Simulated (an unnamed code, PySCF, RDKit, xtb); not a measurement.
# SnSi2H5: a search for the lowest isomer, part 2 of 2

Given the formula SnSi2H5 (odd number of electrons) and nothing else, which arrangement of the atoms is the most stable in the gas at 400 K, and what are its properties?

xtb, the unnamed code and PySCF; isolated molecules.

## 13. Putting it together

Energies in kcal/mol from c639a; G adds the thermal terms to the CCSD(T)/def2-SVP + MP2/def2-TZVPP - MP2/def2-SVP energy.

```csv
label,SMILES,spin,PBE0-D3(BJ)/def2-SVP,HF/def2-SVP,MP2/def2-SVP,CCSD(T)/def2-SVP + MP2/def2-TZVPP - MP2/def2-SVP,G,share at equilibrium,T1
c639a,[SiH2][Sn][SiH3] ‡,doublet,0.0,0.0,0.0,0.0,0.0,99.2 %,0.020
c842a,[SiH3][SiH][SnH] ‡,doublet,3.8,2.5,3.7,3.9,3.9,0.8 %,0.016
c097,[SiH2]1[SiH2][SnH]1,doublet,5.7,14.1,6.3,7.4,9.1,< 0.1 %,0.016
```

‡ marks the bonded skeleton alone, with all bonds drawn single: no Lewis structure was assigned that passes a check against the bond lengths.

Lowest found: c639a, `[SiH2][Sn][SiH3]` ‡, a doublet of point group C1. Bond lengths: Si1–Sn3 2.553 Å, Si2–Sn3 2.660 Å, Si1–H4 1.501 Å, Si1–H5 1.501 Å, Si2–H6 1.500 Å, Si2–H7 1.500 Å, Si2–H8 1.502 Å. Angles: Si1–Sn3–Si2 86.4°, Sn3–Si1–H4 128.3°, Sn3–Si1–H5 124.3°, Sn3–Si2–H6 111.0°, Sn3–Si2–H7 115.4°, Sn3–Si2–H8 108.3°, H4–Si1–H5 107.2°, H6–Si2–H7 107.6°, H6–Si2–H8 106.8°, H7–Si2–H8 107.4°.

```xyz
8

Si   -1.0280    1.3520   -1.2755
Si    0.6837    1.2538    1.8542
Sn    0.0263    3.1885    0.1506
H    -1.2823   -0.0806   -0.9076
H    -1.6084    1.5694   -2.6423
H     0.6731    1.7565    3.2672
H    -0.1808    0.0294    1.8031
H     2.0912    0.8215    1.5581
```

‡ marks the bonded skeleton alone, with all bonds drawn single: no Lewis structure was assigned that passes a check against the bond lengths.

## 14. Density, orbitals and dipole (PBE0/def2-TZVPD)

The input, input.yaml:

```yaml
crystal:
  periodic: [false, false, false]
  atoms:
    - {symbol: Si, position_ang: [-1.027953, 1.351991, -1.275455]}
    - {symbol: Si, position_ang: [0.683746, 1.253808, 1.854213]}
    - {symbol: Sn, position_ang: [0.026334, 3.188525, 0.150561]}
    - {symbol: H, position_ang: [-1.282338, -0.080614, -0.907642]}
    - {symbol: H, position_ang: [-1.608359, 1.569383, -2.642302]}
    - {symbol: H, position_ang: [0.673086, 1.756451, 3.267225]}
    - {symbol: H, position_ang: [-0.180756, 0.029395, 1.803077]}
    - {symbol: H, position_ang: [2.091229, 0.821501, 1.558111]}
basis:
  gaussian:
    orbitals: def2-TZVPD
magnetization:
  spin_polarized: true
  initial_magnetization: 1
output:
  forces: true
  orbitals: {seedname: orbitals}
hamiltonian:
  xc: {name: PBE0}
```

Run with:

```bash
dft run input.yaml --threads 2 --pin off --max-ram 4350MiB --events-out events.jsonl --progress --plain --runs-dir runs
```

The log of the run, shortened:

```text
Warning: RAYON_NUM_THREADS=2 ignored (pool sized by the plan → 2); use --threads N
Functional definition: PBE0
  name "PBE0"
[...]
1335 factors; their error is unknown
[...]
mean field -21660.79136924 eV, -796.0194006080 hartree, gradient 5.6e-5 eV, S^2 0.758359; 2 other end points of the search recorded, 0 dependent functions left out
[...]
reference -21660.79140913 eV, -796.0194020739 hartree; 28, 27 occupied and 159, 160 virtual orbitals, 1335 factors
[...]
Atom 3 at    -1.282338    -0.080614    -0.907642 Å, force     0.015297     0.122967    -0.053784 eV/Å
Atom 4 at    -1.608359     1.569383    -2.642302 Å, force     0.040450    -0.041200     0.108077 eV/Å
Atom 5 at     0.673086     1.756451     3.267225 Å, force    -0.000164    -0.054216    -0.123733 eV/Å
Atom 6 at    -0.180756     0.029395     1.803077 Å, force     0.085331     0.113591     0.015457 eV/Å
Atom 7 at     2.091229     0.821501     1.558111 Å, force    -0.126640     0.038108     0.037031 eV/Å
Dipole moment:    -0.075388     0.117088    -0.146248 e Å
```

It took 14 s on 2 threads of Arm Neoverse V2, shared host; peak memory 0.6 GiB.

## 15. Frequencies after a tight-binding relaxation (GFN2-xTB)

The input, start.xyz:

```xyz
8
c639a
Si    -1.027953     1.351991    -1.275455
Si     0.683746     1.253808     1.854213
Sn     0.026334     3.188525     0.150561
H     -1.282338    -0.080614    -0.907642
H     -1.608359     1.569383    -2.642302
H      0.673086     1.756451     3.267225
H     -0.180756     0.029395     1.803077
H      2.091229     0.821501     1.558111
```

Run with:

```bash
xtb start.xyz --gfn 2 --ohess tight --uhf 1
```

The log of the run, shortened:

```text
[...]
         ::                     SUMMARY                     ::
         :::::::::::::::::::::::::::::::::::::::::::::::::::::
         :: total energy              -8.083941318009 Eh    ::
         :: gradient norm              0.000111949222 Eh/a0 ::
         :: HOMO-LUMO gap              1.500618828192 eV    ::
         ::.................................................::
         :: SCC energy                -8.135274765551 Eh    ::
         :: -> isotropic ES            0.012135856621 Eh    ::
         :: -> anisotropic ES          0.005210129074 Eh    ::
         :: -> anisotropic XC         -0.000300894181 Eh    ::
         :: -> dispersion             -0.006679067974 Eh    ::
         :: repulsion energy           0.051333447542 Eh    ::
         :: add. restraining           0.000000000000 Eh    ::
         :: total charge               0.000000000000 e     ::
         :::::::::::::::::::::::::::::::::::::::::::::::::::::
[...]
          | TOTAL ENERGY               -8.083941317927 Eh   |
          | TOTAL ENTHALPY             -8.037424596454 Eh   |
          | TOTAL FREE ENERGY          -8.078688050990 Eh   |
          | GRADIENT NORM               0.000111874640 Eh/α |
[...]
```

## 16. Electronic excitations (TD-PBE0/def2-SVPD)

start.xyz: that of step 15 with these lines changed.

```diff
@@ -1,3 +1,3 @@
 8
-c639a
+
 Si    -1.027953     1.351991    -1.275455
```

The input, calc.py:

```python
from pyscf import gto, dft, tdscf

mol = gto.Mole()
mol.atom = 'start.xyz'
mol.basis = 'def2-svpd'
mol.verbose = 3
mol.ecp = {'Sn': 'def2-svp'}
mol.max_memory = 3100
mol.charge = 0
mol.spin = 1
mol.build()

myscf = dft.UKS(mol, xc='pbe0')
myscf = myscf.density_fit(auxbasis='def2-universal-jkfit')
myscf.grids.level = 2
myscf.max_cycle = 100
myscf.kernel()
if not myscf.converged:
    myscf = myscf.newton().run(myscf.mo_coeff, myscf.mo_occ)

energy = myscf.e_tot
print('Final energy', energy)

td = myscf.TDA()
td.nstates = 5
td.kernel()
td.analyze()
roots = td.e * 27.211386
osc = td.oscillator_strength()
print('state   eV      nm      f')
for i, (w, f) in enumerate(zip(roots, osc), 1):
    print('%3d %9.4f %8.1f %9.5f' % (i, w, 1239.842 / w, f))
```

Run with:

```bash
OMP_NUM_THREADS=2 python calc.py
```

The log of the run:

```text
WARN: HOMO -0.5924258723241 >= LUMO -0.592425872324097

converged SCF energy = -795.815926825447  <S^2> = 0.75761128  2S+1 = 2.0075969
Final energy -795.8159268254467
Excitation energies (eV)
[1.28766678 2.12361539 2.44381307 2.61652306 3.29352671]

** Excitation energies and oscillator strengths **
state   eV      nm      f
  1    1.2877    962.9   0.00048
  2    2.1236    583.8   0.00031
  3    2.4438    507.3   0.00850
  4    2.6165    473.9   0.07524
  5    3.2935    376.4   0.00205
```

The roots found:

```csv
excited state,energy (eV),strength
1,1.288,0.0005
2,2.124,0.0003
3,2.444,0.0085
4,2.617,0.0752
5,3.294,0.0021
```

## 17. The cation at the same geometry (PBE0/def2-TZVPD)

input.yaml: that of step 14 with these lines changed.

```diff
@@ -12,11 +12,4 @@
 basis:
-  gaussian:
-    orbitals: def2-TZVPD
-magnetization:
-  spin_polarized: true
-  initial_magnetization: 1
-output:
-  forces: true
-  orbitals: {seedname: orbitals}
-hamiltonian:
-  xc: {name: PBE0}
+  gaussian: {orbitals: def2-TZVPD}
+total_charge: 1
+hamiltonian: {xc: pbe0}
```

Run with:

```bash
dft run input.yaml --threads 2 --pin off --max-ram 4350MiB --events-out events.jsonl --progress --plain --runs-dir runs
```

The log of the run, shortened:

```text
Warning: RAYON_NUM_THREADS=2 ignored (pool sized by the plan → 2); use --threads N
[... 2 set-up lines as earlier in the session ...]
[...]
1335 factors; their error is unknown
[...]
mean field -21652.84593094 eV, -795.7274111359 hartree, gradient 2.1e-5 eV, S^2 0.000000; 2 other end points of the search recorded, 0 dependent functions left out
reference -21652.84596919 eV, -795.7274125415 hartree; 27, 27 occupied and 160, 160 virtual orbitals, 1335 factors
Total energy: -21652.84596919 eV, -795.7274125415 hartree
```

It took 5.7 s on 2 threads of Arm Neoverse V2, shared host.

Difference from the parent: 7.95 eV. Only this spin of the product was run; a higher spin can lie lower.

## 18. The anion at the same geometry (PBE0/def2-TZVPD)

input.yaml: that of step 17 with these lines changed.

```diff
@@ -13,3 +13,4 @@
   gaussian: {orbitals: def2-TZVPD}
-total_charge: 1
+total_charge: -1
 hamiltonian: {xc: pbe0}
+scf: {lower_state_search: off}
```

Run with:

```bash
dft run input.yaml --threads 2 --pin off --max-ram 4350MiB --events-out events.jsonl --progress --plain --runs-dir runs
```

The log of the run, shortened:

```text
Warning: RAYON_NUM_THREADS=2 ignored (pool sized by the plan → 2); use --threads N
[... 2 set-up lines as earlier in the session ...]
[...]
1335 factors; their error is unknown
[...]
mean field -21662.90946848 eV, -796.0972393193 hartree, gradient 3.3e-6 eV, S^2 0.000000; 0 other end points of the search recorded, 0 dependent functions left out
reference -21662.90951003 eV, -796.0972408462 hartree; 28, 28 occupied and 159, 159 virtual orbitals, 1335 factors
Total energy: -21662.90951003 eV, -796.0972408462 hartree
Checks for a lower state left out: stability, starts, cluster_reference, orbital_swaps, neighbouring_geometries, increment
```

Wall time 2.8 s (2 threads of Arm Neoverse V2, shared host).

Parent less the species with the added electron: 2.12 eV.

## 19. The quartet at the same geometry (PBE0/def2-TZVPD)

The input, input.yaml:

```yaml
crystal:
  periodic: [false, false, false]
  atoms:
    - symbol: Si
      position_ang: [-1.027953, 1.351991, -1.275455]
    - symbol: Si
      position_ang: [0.683746, 1.253808, 1.854213]
    - symbol: Sn
      position_ang: [0.026334, 3.188525, 0.150561]
    - symbol: H
      position_ang: [-1.282338, -0.080614, -0.907642]
    - symbol: H
      position_ang: [-1.608359, 1.569383, -2.642302]
    - symbol: H
      position_ang: [0.673086, 1.756451, 3.267225]
    - symbol: H
      position_ang: [-0.180756, 0.029395, 1.803077]
    - symbol: H
      position_ang: [2.091229, 0.821501, 1.558111]
basis:
  gaussian: {orbitals: def2-TZVPD}
magnetization: {spin_polarized: true, initial_magnetization: 3}
hamiltonian: {xc: {name: PBE0}}
```

Run with:

```bash
dft run input.yaml --threads 2 --pin off --max-ram 4350MiB --events-out events.jsonl --progress --plain --runs-dir runs
```

The log of the run, shortened:

```text
Warning: RAYON_NUM_THREADS=2 ignored (pool sized by the plan → 2); use --threads N
[... 2 set-up lines as earlier in the session ...]
[...]
1335 factors; their error is unknown
[...]
mean field -21658.70019226 eV, -795.9425512714 hartree, gradient 2.5e-5 eV, S^2 3.762065; 2 other end points of the search recorded, 0 dependent functions left out
reference -21658.70023353 eV, -795.9425527878 hartree; 29, 26 occupied and 158, 161 virtual orbitals, 1335 factors
Total energy: -21658.70023353 eV, -795.9425527878 hartree
```

Wall time 13 s (2 threads of Arm Neoverse V2, shared host); peak memory 0.62 GiB.

It lies 2.09 eV above the doublet.

## 20. Stability of the SCF solution (PBE0/def2-SVP)

start.xyz is that of step 16.

The input, input.py:

```python
from pyscf import gto, dft

system = gto.M(
    atom='start.xyz',
    ecp={'Sn': 'def2-svp'},
    verbose=3,
    basis='def2-svp',
    max_memory=3100,
    spin=1,
)

ks = dft.UKS(system, xc='pbe0')
ks = ks.density_fit(auxbasis='def2-universal-jkfit')
ks.max_cycle = 100
ks.grids.level = 3
ks.kernel()
if not ks.converged:
    ks = ks.newton().run(ks.mo_coeff, ks.mo_occ)

e_final = ks.e_tot
print('E = %.10f Eh' % e_final)
mo_i, mo_e, stable_i, stable_e = ks.stability(internal=True, external=True, return_status=True)
print('stable: internal', stable_i, 'external', stable_e)
```

Run with:

```bash
OMP_NUM_THREADS=2 python input.py
```

The log of the run:

```text
WARN: HOMO -0.592922563016571 >= LUMO -0.592922563016574

converged SCF energy = -795.811529076219  <S^2> = 0.7571676  2S+1 = 2.0071548
E = -795.8115290762 Eh
<class 'pyscf.df.df_jk.DFUKS'> wavefunction is stable in the internal stability analysis
<class 'pyscf.df.df_jk.DFUKS'> wavefunction is stable in the real -> complex stability analysis
<class 'pyscf.df.df_jk.DFUKS'> wavefunction has an UHF/UKS -> GHF/GKS instability
stable: internal True external False
```

The stability test raises a flag; for an open shell a flag towards a general spinor solution can be the free rotation of the spin.

## 21. Summary of results

What follows sums up all 2 parts.

| quantity | value |
| --- | --- |
| lowest structure found | [SiH2][Sn][SiH3] ‡, doublet, C1 |
| next finalist | [SiH3][SiH][SnH] ‡, doublet, 3.9 kcal/mol higher in G |
| share at equilibrium, among the finalists | 99.2 % |
| funnel | 23 starts, 13 minima at GFN2-xTB, 10 screening runs, 3 relaxed, 3 ranked |
| harmonic wavenumbers, lowest and highest (PBE0-D3(BJ)/def2-SVP) | 48 and 2210 cm⁻¹ |
| rotational constants, same geometry | 0.1068, 0.07937, 0.04628 cm⁻¹ |
| dipole moment (PBE0/def2-TZVPD) | 0.97 D |
| HOMO energy (highest over α and β) (PBE0/def2-TZVPD) | -6.22 eV |
| LUMO energy (lowest over α and β) (PBE0/def2-TZVPD) | -3.63 eV |
| lowest excitation (TD-PBE0/def2-SVPD) | 1.29 eV (f = 0.000) |
| strongest of the states computed, same level | 2.62 eV (f = 0.075) |
| vertical ionisation energy (to the singlet cation) | 7.95 eV |
| vertical electron affinity | 2.12 eV |
| vertical quartet less doublet | +2.09 eV |

In words: The lowest structure found is `[SiH2][Sn][SiH3]` ‡. The margin of 3.9 kcal/mol over the next finalist is beyond the usual error of the last level; it says nothing of structures that weren't ranked. PBE0-D3(BJ)/def2-SVP, HF/def2-SVP and MP2/def2-SVP already put its bonding pattern lowest among the structures in one piece. Spin-orbit coupling, which matters for elements this heavy, is left out. The stability test raises a flag; for an open shell a flag towards a general spinor solution can be the free rotation of the spin. Lowest found is not proven lowest: the search is finite, and each finalist counts with one conformer. Patterns outside the rules of the enumeration were met only by chance.

‡ marks the bonded skeleton alone, with all bonds drawn single: no Lewis structure was assigned that passes a check against the bond lengths.
